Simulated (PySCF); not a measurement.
# HfN4H8 (SMILES N[Hf](N)(N)N): levels of theory compared

We compute a comparison of 4 runs (B2PLYP/def2-SVP, CAM-B3LYP/def2-SVP, M06-2X/def2-SVP, wB97X/def2-SVP) of HfN4H8. Input form: a Python script.

Program for the calculation: PySCF 2.14.0.

1 further run of the same task is left out (set aside as unsound or not needed).

## (1) The structure to begin with

HfN4H8 has 13 atoms, charge 0, and is taken as a singlet. SMILES: `N[Hf](N)(N)N`. Geometry: relaxed at PBE0-D4/def2-TZVP. This is one conformer, not always the lowest.

Bond lengths: N1–Hf2 2.048 Å, Hf2–N3 2.048 Å, Hf2–N4 2.048 Å, Hf2–N5 2.048 Å, N1–H6 1.010 Å, N1–H7 1.011 Å, N3–H8 1.011 Å, N3–H9 1.010 Å, N4–H10 1.010 Å, N4–H11 1.011 Å, N5–H12 1.010 Å, N5–H13 1.011 Å. Some angles: N1–Hf2–N3 108.5°, N1–Hf2–N4 109.9°, N1–Hf2–N5 109.9°, N3–Hf2–N4 110.0°, N3–Hf2–N5 110.0°, N4–Hf2–N5 108.5°, Hf2–N1–H6 127.0°, Hf2–N1–H7 124.3°, Hf2–N3–H8 124.3°, Hf2–N3–H9 127.0°.

## (2) The energy at B2PLYP/def2-SVP (core potential) (run 1)

Contents of run.py:

```python
# N[Hf](N)(N)N
from pyscf import gto, dft, mp

mol = gto.M(
    atom='''
N   -1.892290   0.539860  -0.567300
Hf   0.000170  -0.000190   0.000180
N   -0.092830  -1.827950   0.920030
N    1.218200  -0.104950  -1.643110
N    0.766900   1.394050   1.289870
H   -2.332080   1.439560  -0.439190
H   -2.571790  -0.096310  -0.961490
H   -0.819050  -2.103730   1.566890
H    0.512350  -2.620290   0.761180
H    0.933270  -0.115740  -2.611560
H    2.228090  -0.081500  -1.605960
H    0.882860   1.300200   2.288380
H    1.166170   2.276990   1.002090
''',
    max_memory=1860,
    basis='def2-svp',
    ecp={'Hf': 'def2-svp'},
    verbose=4,
    charge=0,
)

ks = dft.RKS(mol, xc='0.53*HF + 0.47*B88, 0.73*LYP')
ks.grids.level = 5
ks.conv_tol = 1e-10
ks.kernel()
if not ks.converged:
    ks = ks.newton().run(ks.mo_coeff, ks.mo_occ)

pt = mp.MP2(ks, frozen=4).run()
etot = ks.e_tot + 0.27 * pt.e_corr
print('PT2 part  %.8f' % (0.27 * pt.e_corr))
print('E(%s) = %.9f' % ('B2PLYP', etot))
```

The run is started by

```bash
$ OMP_NUM_THREADS=1 python run.py
```

What it wrote:

```text
PySCF version 2.14.0

[... 83 lines left out ...]
converged SCF energy = -271.150238962062
[... 1 line left out ...]
******** <class 'pyscf.mp.mp2.RMP2'> ********
nocc = 20, nmo = 124
frozen orbitals 4
E(RMP2) = -272.288258303259  E_corr = -1.13801934119652
E(SCS-RMP2) = -272.252768614113  E_corr = -1.10252965205049
E_corr(same-spin) = -0.303569489290778
E_corr(oppo-spin) = -0.834449851905745
PT2 part  -0.30726522
E(B2PLYP) = -271.457504184
```

Wall time 70 s (1 thread of Intel Xeon at 2.50GHz (Skylake/Cascade Lake), shared host); peak memory 0.76 GiB.

## (3) A single-point energy at CAM-B3LYP/def2-SVP (core potential) (run 2)

Contents of start.xyz:

```xyz
13
H8HfN4
N     -1.892290     0.539860    -0.567300
Hf     0.000170    -0.000190     0.000180
N     -0.092830    -1.827950     0.920030
N      1.218200    -0.104950    -1.643110
N      0.766900     1.394050     1.289870
H     -2.332080     1.439560    -0.439190
H     -2.571790    -0.096310    -0.961490
H     -0.819050    -2.103730     1.566890
H      0.512350    -2.620290     0.761180
H      0.933270    -0.115740    -2.611560
H      2.228090    -0.081500    -1.605960
H      0.882860     1.300200     2.288380
H      1.166170     2.276990     1.002090
```

Contents of job.py:

```python
from pyscf import gto, dft

molecule = gto.M(
    atom='start.xyz',
    ecp={'Hf': 'def2-svp'},
    charge=0,
    basis='def2-svp',
    max_memory=1860,
    verbose=4,
    spin=0,
)

mf = dft.RKS(molecule)
mf.xc = 'cam-b3lyp'
mf.grids.level = 5
mf.conv_tol = 1e-10
mf.kernel()
if not mf.converged:
    mf = mf.newton().run(mf.mo_coeff, mf.mo_occ)

etot = mf.e_tot
print('E(%s) = %.9f' % ('CAM-B3LYP', etot))
```

The run is started by

```bash
$ OMP_NUM_THREADS=1 python job.py
```

What it wrote:

```text
PySCF version 2.14.0

[... 83 lines left out ...]
converged SCF energy = -271.676337294754
E(CAM-B3LYP) = -271.676337295
```

It took 2.3 min on 1 thread of Intel Xeon at 2.50GHz (Skylake/Cascade Lake), shared host; peak memory 0.76 GiB.

## (4) A single-point energy at M06-2X/def2-SVP (core potential) (run 3)

Contents of job.py:

```python
from pyscf import gto, dft

system = gto.M(
    atom=[
    ('N', (-1.892290, 0.539860, -0.567300)),
    ('Hf', (0.000170, -0.000190, 0.000180)),
    ('N', (-0.092830, -1.827950, 0.920030)),
    ('N', (1.218200, -0.104950, -1.643110)),
    ('N', (0.766900, 1.394050, 1.289870)),
    ('H', (-2.332080, 1.439560, -0.439190)),
    ('H', (-2.571790, -0.096310, -0.961490)),
    ('H', (-0.819050, -2.103730, 1.566890)),
    ('H', (0.512350, -2.620290, 0.761180)),
    ('H', (0.933270, -0.115740, -2.611560)),
    ('H', (2.228090, -0.081500, -1.605960)),
    ('H', (0.882860, 1.300200, 2.288380)),
    ('H', (1.166170, 2.276990, 1.002090)),
],
    spin=0,
    verbose=3,
    ecp={'Hf': 'def2-svp'},
    charge=0,
    basis='def2-svp',
    max_memory=1860,
)

mf = dft.RKS(system, xc='m06-2x')
mf.conv_tol = 1e-10
mf.grids.level = 5
mf.kernel()
if not mf.converged:
    mf = mf.newton().run(mf.mo_coeff, mf.mo_occ)

e_final = mf.e_tot
print(f'total energy: {e_final:.8f} hartree')
```

The run is started by

```bash
$ OMP_NUM_THREADS=1 python job.py
```

What it wrote:

```text
converged SCF energy = -271.617833777046
total energy: -271.61783378 hartree
```

Run time: 2 min. Hardware: 1 thread of Intel Xeon at 2.50GHz (Skylake/Cascade Lake), shared host; peak memory 0.82 GiB.

## (5) A single-point energy at wB97X/def2-SVP (core potential) (run 4)

Contents of job.py:

```python
from pyscf import gto, dft

mol = gto.M(
    atom='''
N     -3.575910     1.020188    -1.072042
Hf     0.000321    -0.000359     0.000340
N     -0.175423    -3.454325     1.738605
N      2.302064    -0.198327    -3.105028
N      1.449231     2.634373     2.437501
H     -4.406993     2.720374    -0.829949
H     -4.859979    -0.182000    -1.816953
H     -1.547780    -3.975474     2.960993
H      0.968201    -4.951630     1.438422
H      1.763625    -0.218717    -4.935133
H      4.210480    -0.154013    -3.034825
H      1.668364     2.457022     4.324411
H      2.203742     4.302887     1.893676
''',
    unit='bohr',
    verbose=3,
    max_memory=1860,
    basis='def2-svp',
    charge=0,
    ecp={'Hf': 'def2-svp'},
)

mf = dft.RKS(mol, xc='wb97x')
mf.conv_tol = 1e-10
mf.grids.level = 5
mf.kernel()
if not mf.converged:
    mf = mf.newton().run(mf.mo_coeff, mf.mo_occ)

energy = mf.e_tot
print('E(%s) = %.9f' % ('WB97X', energy))
```

The run is started by

```bash
$ OMP_NUM_THREADS=1 python job.py
```

What it wrote:

```text
converged SCF energy = -271.779500892439
E(WB97X) = -271.779500892
```

Run time: 2.2 min. Hardware: 1 thread of Intel Xeon at 2.50GHz (Skylake/Cascade Lake), shared host; peak memory 0.76 GiB.

## (6) The series

```tsv
run	level	frozen core orbitals	energy (Eh)	dipole moment (D)	HOMO energy (eV)	LUMO energy (eV)	wall time
1	B2PLYP/def2-SVP (core potential)	4	-271.457504	0.01	-7.79	1.12	70 s
2	CAM-B3LYP/def2-SVP (core potential)	–	-271.676337	0.01	-7.94	1.05	2.3 min
3	M06-2X/def2-SVP (core potential)	–	-271.617834	0.01	-7.93	0.83	2 min
4	wB97X/def2-SVP (core potential)	–	-271.779501	0.01	-9.01	2.07	2.2 min
```

## (7) What came out

```
            quantity          value
 run 4: total energy  -271.77950 Eh
run 4: dipole moment         0.01 D
  run 4: HOMO energy       -9.01 eV
  run 4: LUMO energy        2.07 eV
run 4: HOMO–LUMO gap       11.08 eV
```

The HOMO–LUMO gap runs from 8.76 eV (M06-2X/def2-SVP) to 11.08 eV (wB97X/def2-SVP). Totals of different functionals can't be ranked against each other. All runs together took 7.8 min, the longest 2.3 min.
